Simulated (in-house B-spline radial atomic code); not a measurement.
**Rg³⁸⁺: starting-point dependence of G0W0 and RPA**

Aim: see how far the highest quasi-particle level and the RPA correlation energy of Rg³⁸⁺ depend on the orbitals that they are built on.

Method: RPA, second order, AC-SOSEX and G0W0 (contour deformation) on a non-relativistic mean field, all electrons; no spin-orbit coupling, Breit or QED terms. Code: an in-house B-spline radial atomic code, version 1.

### 1 What is computed

- element: roentgenium (Z = 111)
- charge: +38
- electrons: 73
- configuration: [Xe] 4f14 5d5 (taken from the isoelectronic series)
- Hamiltonian: non-relativistic, point nucleus
- starts: Hartree-Fock, PBE, r2SCAN, CAM-B3LYP, PBEsol

The outer shells:

Rg38+
```
[Xe] core
4f [↑↓][↑↓][↑↓][↑↓][↑↓][↑↓][↑↓]
5d [↑ ][↑ ][↑ ][↑ ][↑ ]
```

### 2 The run with the Hartree-Fock start

Settings of the run:

```ini
Z = 111
electrons = 73.0
configuration = [Xe] 4f14 5d5
hamiltonian = nr
method = hf
lmax = 9
spin_polarised = True
box_radius = 2.56
intervals = 49
```

Command:

```sh
$ python run_gw.py task.json out
```

One command runs all members of the session, one after another, from task.json.

The program writes no log. Results of the run, from its result record (rounded, main fields):

```text
{
  "status": "converged",
  "energies [hartree]": {
    "mean_field": -39386.93873,
    "exx_total": -39386.93873,
    "exchange": -534.7381201,
    "rpa": -6.4752501,
    "rpa_summed": -6.2749082,
    "direct_second_order": -6.9214932,
    "second_order_exchange": 1.7190137,
    "sosex": 1.6674888
  },
  "rpa_by_multipole [hartree]": [-1.06511, -2.20611, -1.0978, -0.792889, -0.464562, -0.306488, -0.17985, -0.0967943, -0.042989, -0.0160482, -0.00509685, -0.00103845, -0.00013442],
  "polarisability [bohr^3: independent particles, RPA]": [0.133566, 0.0928618],
  "gap [hartree]": 7.167955,
  "levels [hartree]": [
    {"name": "5d up", "occ": 1, "e": -50.31943, "sx": -3.914937, "vxc": -3.914937, "sc": -0.02159229, "z": 0.9903982, "qp": -50.34536, "tail": -0.004331523},
    {"name": "5p down", "occ": 1, "e": -55.39659, "sx": -3.52881, "vxc": -3.52881, "sc": -0.07182168, "z": 0.9884618, "qp": -55.47223, "tail": -0.003817405},
    {"name": "5p up", "occ": 1, "e": -56.47145, "sx": -4.619077, "vxc": -4.619077, "sc": 0.3754091, "z": 0.8991735, "qp": -56.09951, "tail": -0.003465066},
    {"name": "5s down", "occ": 1, "e": -58.89164, "sx": -4.03709, "vxc": -4.03709, "sc": 0.2040661, "z": 0.9581926, "qp": -58.69108, "tail": -0.003504857},
    {"name": "5d down", "occ": 0, "e": -48.22864, "sx": -1.79644, "vxc": -1.79644, "sc": -0.1403642, "z": 0.9903554, "qp": -48.37331, "tail": -0.00431242}
  ]
}
```

It took 7.1 s on 1 thread, shared host.

In the record, exx_total is the Hartree-Fock functional on the start's orbitals, rpa_summed the RPA energy up to lmax and rpa the same with the tail beyond it, gap the smallest same-spin excitation energy of the start. For a level, e is the start's value, sx and sc the exchange and correlation self-energies, vxc the start's own term, z the quasi-particle weight, and qp = e + sx − vxc + sc + tail. Deeper levels of weight under 0.85 meet poles of the self-energy and are not shown.

Highest level 5d↑: -1369.26 eV in the start, -1369.97 eV after G0W0, weight 0.99.

The largest part of the RPA energy comes from multipole 1 (35 % of the sum).

### 3 The run with the PBE start

Changes to the settings of step 2:

```diff
@@ -4,3 +4,3 @@
 hamiltonian = nr
-method = hf
+method = pbe,pbe
 lmax = 9
```

From the record:

```text
{
  "status": "converged",
  "energies [hartree]": {
    "mean_field": -39389.76799,
    "exx_total": -39386.90427,
    "exchange": -534.6436005,
    "rpa": -6.7352339,
    "rpa_summed": -6.5324993,
    "direct_second_order": -7.2569975,
    "second_order_exchange": 1.7953498,
    "sosex": 1.7338699
  },
  "rpa_by_multipole [hartree]": [-1.11047, -2.31388, -1.14194, -0.824193, -0.478864, -0.314785, -0.183637, -0.0985197, -0.0436175, -0.0162518, -0.00515317, -0.00104821, -0.000135312],
  "polarisability [bohr^3: independent particles, RPA]": [0.16358, 0.105921],
  "gap [hartree]": 5.543372,
  "levels [hartree]": [
    {"name": "5d up", "occ": 1, "e": -49.49061, "sx": -3.941933, "vxc": -3.11928, "sc": -0.01330141, "z": 0.9871436, "qp": -50.33097, "tail": -0.004407},
    {"name": "5p down", "occ": 1, "e": -54.65816, "sx": -3.564453, "vxc": -2.830914, "sc": -0.06852059, "z": 0.9841495, "qp": -55.4641, "tail": -0.003875826},
    {"name": "5s down", "occ": 1, "e": -57.68362, "sx": -4.065811, "vxc": -2.86347, "sc": 0.3369798, "z": 0.897439, "qp": -58.55233, "tail": -0.0033425},
    {"name": "5d down", "occ": 0, "e": -49.11479, "sx": -1.842696, "vxc": -2.742402, "sc": -0.1573232, "z": 0.9872047, "qp": -48.37683, "tail": -0.004425257}
  ]
}
```

Run time: 6.9 s. Hardware: 1 thread, shared host.

Highest level 5d↑: -1346.71 eV in the start, -1369.58 eV after G0W0, weight 0.99.

### 4 The run with the r2SCAN start

Changes to the settings of step 3:

```diff
@@ -4,3 +4,3 @@
 hamiltonian = nr
-method = pbe,pbe
+method = r2scan
 lmax = 9
```

From the record:

```text
{
  "status": "converged",
  "energies [hartree]": {
    "mean_field": -39390.42272,
    "exx_total": -39386.91906,
    "exchange": -534.6734671,
    "rpa": -6.6899093,
    "rpa_summed": -6.4885339,
    "direct_second_order": -7.2016129,
    "second_order_exchange": 1.7815871,
    "sosex": 1.721469
  },
  "rpa_by_multipole [hartree]": [-1.10202, -2.29976, -1.13426, -0.818405, -0.475518, -0.312594, -0.182379, -0.0978504, -0.043317, -0.0161405, -0.00511852, -0.00104164, -0.000134523],
  "polarisability [bohr^3: independent particles, RPA]": [0.160569, 0.104547],
  "gap [hartree]": 5.665235,
  "levels [hartree]": [
    {"name": "5d up", "occ": 1, "e": -49.56235, "sx": -3.937186, "vxc": -3.181146, "sc": -0.01445039, "z": 0.9875848, "qp": -50.33719, "tail": -0.004352634},
    {"name": "5p down", "occ": 1, "e": -54.7268, "sx": -3.556786, "vxc": -2.88747, "sc": -0.06916349, "z": 0.9846863, "qp": -55.46911, "tail": -0.003826635},
    {"name": "5s down", "occ": 1, "e": -57.82009, "sx": -4.057511, "vxc": -2.987407, "sc": 0.3206132, "z": 0.9067184, "qp": -58.57291, "tail": -0.003332099},
    {"name": "5d down", "occ": 0, "e": -49.06157, "sx": -1.839546, "vxc": -2.680963, "sc": -0.1542202, "z": 0.9876296, "qp": -48.37874, "tail": -0.004369823}
  ]
}
```

Wall time 7 s (1 thread, shared host).

G0W0 moves 5d↑ down by 21.1 eV, to -1369.74 eV.

### 5 The run with the CAM-B3LYP start

Changes to the settings of step 4:

```diff
@@ -4,3 +4,3 @@
 hamiltonian = nr
-method = r2scan
+method = camb3lyp
 lmax = 9
```

From the record:

```text
{
  "status": "converged",
  "energies [hartree]": {
    "mean_field": -39391.7085,
    "exx_total": -39386.91408,
    "exchange": -534.665904,
    "rpa": -6.6689464,
    "rpa_summed": -6.4667647,
    "direct_second_order": -7.1683673,
    "second_order_exchange": 1.7747487,
    "sosex": 1.7163419
  },
  "rpa_by_multipole [hartree]": [-1.10054, -2.2844, -1.13078, -0.816064, -0.475373, -0.312756, -0.182745, -0.0981153, -0.0434714, -0.0162045, -0.0051401, -0.00104593, -0.00013509],
  "polarisability [bohr^3: independent particles, RPA]": [0.153349, 0.101682],
  "gap [hartree]": 6.018745,
  "levels [hartree]": [
    {"name": "5d up", "occ": 1, "e": -49.73278, "sx": -3.93682, "vxc": -3.354988, "sc": -0.0158927, "z": 0.9882073, "qp": -50.33489, "tail": -0.004390258},
    {"name": "5p down", "occ": 1, "e": -54.89477, "sx": -3.558294, "vxc": -3.060066, "sc": -0.06991398, "z": 0.9856123, "qp": -55.46678, "tail": -0.00386438},
    {"name": "5s down", "occ": 1, "e": -58.01008, "sx": -4.060936, "vxc": -3.183756, "sc": 0.2820869, "z": 0.9263883, "qp": -58.60861, "tail": -0.003435868},
    {"name": "5d down", "occ": 0, "e": -48.87603, "sx": -1.834268, "vxc": -2.491136, "sc": -0.1528912, "z": 0.9882202, "qp": -48.37645, "tail": -0.004401432}
  ]
}
```

Run time: 7.6 s. Hardware: 1 thread, shared host.

G0W0 moves 5d↑ down by 16.4 eV, to -1369.68 eV.

### 6 The run with the PBEsol start

Changes to the settings of step 5:

```diff
@@ -4,3 +4,3 @@
 hamiltonian = nr
-method = camb3lyp
+method = pbesol
 lmax = 9
```

From the record:

```text
{
  "status": "converged",
  "energies [hartree]": {
    "mean_field": -39383.25075,
    "exx_total": -39386.89864,
    "exchange": -534.5992128,
    "rpa": -6.7365321,
    "rpa_summed": -6.5338076,
    "direct_second_order": -7.2587516,
    "second_order_exchange": 1.7956084,
    "sosex": 1.7340802
  },
  "rpa_by_multipole [hartree]": [-1.11124, -2.31422, -1.14207, -0.824249, -0.478885, -0.314787, -0.183635, -0.0985154, -0.0436158, -0.016251, -0.00515285, -0.0010481, -0.000135281],
  "polarisability [bohr^3: independent particles, RPA]": [0.163593, 0.105898],
  "gap [hartree]": 5.539407,
  "levels [hartree]": [
    {"name": "5d up", "occ": 1, "e": -49.48575, "sx": -3.943443, "vxc": -3.115168, "sc": -0.0132323, "z": 0.9871314, "qp": -50.33166, "tail": -0.004407872},
    {"name": "5p down", "occ": 1, "e": -54.66156, "sx": -3.566217, "vxc": -2.835022, "sc": -0.06855576, "z": 0.9841367, "qp": -55.46518, "tail": -0.003877011},
    {"name": "5s down", "occ": 1, "e": -57.6833, "sx": -4.06711, "vxc": -2.8634, "sc": 0.3371185, "z": 0.8973504, "qp": -58.55324, "tail": -0.003342856},
    {"name": "5d down", "occ": 0, "e": -49.12215, "sx": -1.84456, "vxc": -2.751168, "sc": -0.1574929, "z": 0.9871909, "qp": -48.37746, "tail": -0.004427652}
  ]
}
```

Run time: 6.9 s. Hardware: 1 thread, shared host.

The 5d↑ level moves from -1346.58 to -1369.59 eV (weight 0.99).

### 7 All runs in one table

```tsv
start	level	mean field (eV)	G0W0 (eV)	weight	RPA (hartree)	RPA+SOSEX (hartree)	α, direct RPA (bohr³)	time
Hartree-Fock	5d↑	-1369.26	-1369.97	0.990	-6.47525	-4.80776	0.09286	7.1 s
PBE	5d↑	-1346.71	-1369.58	0.987	-6.73523	-5.00136	0.1059	6.9 s
r2SCAN	5d↑	-1348.66	-1369.74	0.988	-6.68991	-4.96844	0.1045	7 s
CAM-B3LYP	5d↑	-1353.30	-1369.68	0.988	-6.66895	-4.95260	0.1017	7.6 s
PBEsol	5d↑	-1346.58	-1369.59	0.987	-6.73653	-5.00245	0.1059	6.9 s
```

Times are single runs on a shared host.

### 8 What came out

| quantity | value |
| --- | --- |
| highest level, mean field (range over the runs) | -1369.26 to -1346.58 eV |
| highest level, G0W0 (range over the runs) | -1369.97 to -1369.58 eV |
| RPA correlation energy | -6.737 to -6.475 hartree |
| RPA+SOSEX | -5.0025 to -4.8078 hartree |

**Reading.** G0W0 turns a spread of 22.7 eV among the starts into one of 0.39 eV, 1.7 % of it. Semilocal starts leave the level too high; G0W0 lowers it by 21 to 23 eV. The RPA energy is largest in size on PBEsol and smallest on Hartree-Fock, 3.9 % apart; over the runs it loosely follows the gap of the start, as smaller excitation energies give more correlation. For so heavy an element the non-relativistic levels are a model, not the real atom's.
